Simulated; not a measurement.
# C3H3F3O2 (SMILES COC(=O)C(F)(F)F): revPBE/6-31G(d) (spherical functions)

What is the vertical singlet–triplet gap of C3H3F3O2 at revPBE/6-31G* (spherical functions)? 

Program for the calculation: unnamed code.

64 further runs of the same task are left out: 64 set aside as unsound or not needed. Runs told in other sessions of the task aren't counted.

### 1 The system as given

The species is C3H3F3O2 (11 atoms), meant as a singlet with charge 0. As SMILES, `COC(=O)C(F)(F)F`. Geometry: relaxed at PBE0-D4/def2-TZVP. This is one conformer, not always the lowest.

Bond lengths: C1–O2 1.430 Å, O2–C3 1.320 Å, C3–O4 1.193 Å, C3–C5 1.545 Å, C5–F6 1.334 Å, C5–F7 1.321 Å, C5–F8 1.333 Å, C1–H9 1.086 Å, C1–H10 1.090 Å, C1–H11 1.090 Å. Some angles: C1–O2–C3 115.3°, O2–C3–O4 127.1°, O2–C3–C5 109.6°, O4–C3–C5 123.3°, C3–C5–F6 110.4°, C3–C5–F7 110.4°, C3–C5–F8 110.6°, F6–C5–F7 108.6°, F6–C5–F8 108.2°, F7–C5–F8 108.6°.

### 2 The energy at revPBE/6-31G(d) (spherical functions)

Contents of run.yaml:

```yaml
crystal:
  periodic: [false, false, false]
  atoms:
    - {symbol: C, position_ang: [0.987340, -1.388300, 0.800210]}
    - {symbol: O, position_ang: [0.048370, -0.316560, 0.677640]}
    - {symbol: C, position_ang: [-0.029210, 0.230460, -0.520820]}
    - {symbol: O, position_ang: [0.592550, -0.074050, -1.492370]}
    - {symbol: C, position_ang: [-1.073790, 1.368470, -0.504200]}
    - {symbol: F, position_ang: [-0.719200, 2.313270, 0.367600]}
    - {symbol: F, position_ang: [-1.175430, 1.917080, -1.701670]}
    - {symbol: F, position_ang: [-2.270350, 0.900460, -0.147950]}
    - {symbol: H, position_ang: [0.921890, -1.718460, 1.833240]}
    - {symbol: H, position_ang: [1.992680, -1.035020, 0.570100]}
    - {symbol: H, position_ang: [0.725140, -2.197350, 0.118230]}
basis:
  gaussian: {orbitals: 6-31G_st_-spherical.json}
hamiltonian: {xc: {name: revPBE}}
accuracy: high
output: {orbitals: {seedname: orbitals}}
```

The basis set 6-31G* is read from a file made from the Basis Set Exchange's data (not shown).

Run with:

```sh
$ dft run run.yaml --threads 1 --pin off --max-ram 3480MiB --events-out events.jsonl --progress --plain --runs-dir runs
```

What it wrote:

```text
Warning: RAYON_NUM_THREADS=1 ignored (pool sized by the plan → 1); use --threads N
Functional definition: revPBE
  name "revPBE"
  parameter kappa = 1.245
  parameter beta = 0.06672455060314922
  exchange = pbe_x(kappa = kappa, mu = beta*pi^2/3)
  correlation = pbe_c(beta = beta)
2801 factors; integrals over basis functions are off by at most 9.4e-9 eV
mean field evaluation 1: about -15392.1138 eV, gradient 6.3e1 eV
mean field evaluation 2: about -15369.8576 eV, gradient 1.3e2 eV
mean field evaluation 4: about -15398.8627 eV, gradient 1.2e1 eV
mean field evaluation 8: about -15399.1062 eV, gradient 3.0e-1 eV
mean field evaluation 16: about -15399.1063 eV, gradient 6.0e-5 eV
mean field -15399.10634366 eV, -565.9067202402 hartree, gradient 9.9e-8 eV, S^2 0.000000; 0 other end points of the search recorded, 0 dependent functions left out
reference -15399.10634600 eV, -565.9067203263 hartree; 32, 32 occupied and 86, 86 virtual orbitals, 2801 factors
Total energy: -15399.10634600 eV, -565.9067203263 hartree
```

It took 13 s on 1 thread of Arm Neoverse V1, shared host; peak memory 0.39 GiB.

### 3 The triplet at the same level

Contents of in.yaml:

```yaml
crystal:
  periodic: [false, false, false]
  atoms:
    - {symbol: C, position_ang: [0.987340, -1.388300, 0.800210]}
    - {symbol: O, position_ang: [0.048370, -0.316560, 0.677640]}
    - {symbol: C, position_ang: [-0.029210, 0.230460, -0.520820]}
    - {symbol: O, position_ang: [0.592550, -0.074050, -1.492370]}
    - {symbol: C, position_ang: [-1.073790, 1.368470, -0.504200]}
    - {symbol: F, position_ang: [-0.719200, 2.313270, 0.367600]}
    - {symbol: F, position_ang: [-1.175430, 1.917080, -1.701670]}
    - {symbol: F, position_ang: [-2.270350, 0.900460, -0.147950]}
    - {symbol: H, position_ang: [0.921890, -1.718460, 1.833240]}
    - {symbol: H, position_ang: [1.992680, -1.035020, 0.570100]}
    - {symbol: H, position_ang: [0.725140, -2.197350, 0.118230]}
basis:
  gaussian: {orbitals: 6-31G_st_-spherical.json}
hamiltonian: {xc: {name: revPBE}}
magnetization: {spin_polarized: true, initial_magnetization: 2}
accuracy: high
output: {orbitals: {seedname: orbitals}}
```

The basis set 6-31G* is read from a file made from the Basis Set Exchange's data (not shown).

Run with:

```sh
$ dft run in.yaml --threads 1 --pin off --max-ram 3480MiB --events-out events.jsonl --progress --plain --runs-dir runs
```

What it wrote:

```text
Warning: RAYON_NUM_THREADS=1 ignored (pool sized by the plan → 1); use --threads N
[... 6 set-up lines as earlier in the session ...]
2801 factors; integrals over basis functions are off by at most 9.4e-9 eV
mean field evaluation 1: about -15386.7989 eV, gradient 4.1e1 eV
mean field evaluation 2: about -15361.3281 eV, gradient 8.8e1 eV
mean field evaluation 4: about -15393.1569 eV, gradient 1.5e1 eV
mean field evaluation 8: about -15394.0065 eV, gradient 2.1e-1 eV
mean field evaluation 16: about -15393.9849 eV, gradient 3.6e-4 eV
mean field evaluation 32: about -15393.9849 eV, gradient 4.1e-8 eV
mean field -15393.98492042 eV, -565.7185114078 hartree, gradient 4.1e-8 eV, S^2 2.002915; 4 other end points of the search recorded, 0 dependent functions left out
reference -15393.98492283 eV, -565.7185114964 hartree; 33, 31 occupied and 85, 87 virtual orbitals, 2801 factors
Total energy: -15393.98492283 eV, -565.7185114964 hartree
```

Run time: 30 s. Hardware: 1 thread of Arm Neoverse V1, shared host; peak memory 0.47 GiB.

### 4 What came out

At revPBE/6-31G* (spherical functions):

| quantity | value |
| --- | --- |
| singlet: total energy | -565.90672 Eh |
| singlet: HOMO energy | -6.61 eV |
| singlet: LUMO energy | -1.32 eV |
| singlet: HOMO–LUMO gap | 5.28 eV |
| triplet: total energy | -565.71851 Eh |
| triplet: HOMO energy (highest over α and β) | -1.67 eV |
| triplet: ⟨S²⟩ | 2.003 |
| vertical energy of the triplet above the singlet | 5.121 eV |

What this shows: At this shape the triplet lies 5.12 eV (494 kJ/mol) above the singlet.
